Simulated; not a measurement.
# WSe2: the cost of one run

Computed with an electronic-structure code (DFT PBE+D3(BJ), scalar-relativistic, plane waves, PAW, unless a step's input says otherwise).

20 further runs of the same task are left out: 20 set aside as unsound or not needed.

### Step 1. The system as given

The structure is hexagonal, space group P-6m2 (No. 187). Conventional cell: a = 3.154 Å, b = 3.154 Å, c = 32.000 Å, α = 90.00°, β = 90.00°, γ = 120.00°. W (site symmetry -6m2) is surrounded by 6 Se at 2.46 Å. Se (site symmetry 3m) is surrounded by 3 W at 2.46 Å.

Structure file:

```cif
data_structure
_symmetry_space_group_name_H-M 'P 1'
_symmetry_Int_Tables_number 1
_cell_length_a 3.1540
_cell_length_b 3.1540
_cell_length_c 32.0000
_cell_angle_alpha 90.000
_cell_angle_beta 90.000
_cell_angle_gamma 120.000
_cell_volume 275.68
loop_
_atom_site_label
_atom_site_type_symbol
_atom_site_fract_x
_atom_site_fract_y
_atom_site_fract_z
_atom_site_occupancy
W1 W 0.00000 0.00000 0.50000 1
Se1 Se 0.33333 0.66667 0.55172 1
Se2 Se 0.33333 0.66667 0.44828 1
```

This is the geometry of the first run shown, built on a cell relaxed beforehand with the same method.

### Step 2. The scan

Atoms count from 1 in the order of the input.

The lattice constant and the thickness of a sheet are varied, nothing relaxed.

The axes are (1) lattice constant a of the sheet (both vectors scaled alike): 7 values from 3.154 to 3.417 Å; (2) thickness: height of Se2 above Se3, all heights scaled alike: 7 values from 3.194 to 3.544 Å.

Nothing else is relaxed. Points are written as (first, second).

### Step 3. Grid point (3.154 Å, 3.310 Å)

Along c the cell is not periodic, so the sheet has no images above or below.

The input, input.yaml:

```yaml
crystal:
  lattice:
    - [3.154, 0.0, 0.0]
    - [-1.577, 2.7314441235, 0.0]
    - [0.0, 0.0, 32.0]
  atoms:
    - { symbol: W, position: [0.0, 0.0, 0.5] }
    - { symbol: Se, position: [0.3333333333, 0.6666666667, 0.55171875] }
    - { symbol: Se, position: [0.3333333333, 0.6666666667, 0.44828125] }
  periodic: [true, true, false]
basis:
  ecutwfc: 420
kpoints:
  mp_grid: { grid: [9, 9, 1] }
hamiltonian:
  xc: pbe
  pseudopotentials: { kind: paw, paw: { folder: soft_1 } }
  dispersion: d3bj
scf:
  occupations: { method: gaussian, width: 0.02 }
output:
  forces: true
  stress: true
  eigenvalues: true
  write_density: true
  write_potential: true
  elf: true
  volumetric_format: npy
```

Command:

```bash
dft run input.yaml --threads 1 --pin off --max-ram 3072MiB --backend cpu --events-out ev --progress --plain --runs-dir out
```

What time and memory should one allow on 1 thread of Arm Neoverse V2, shared host?

About 15 s, with a peak of 0.45 GiB.
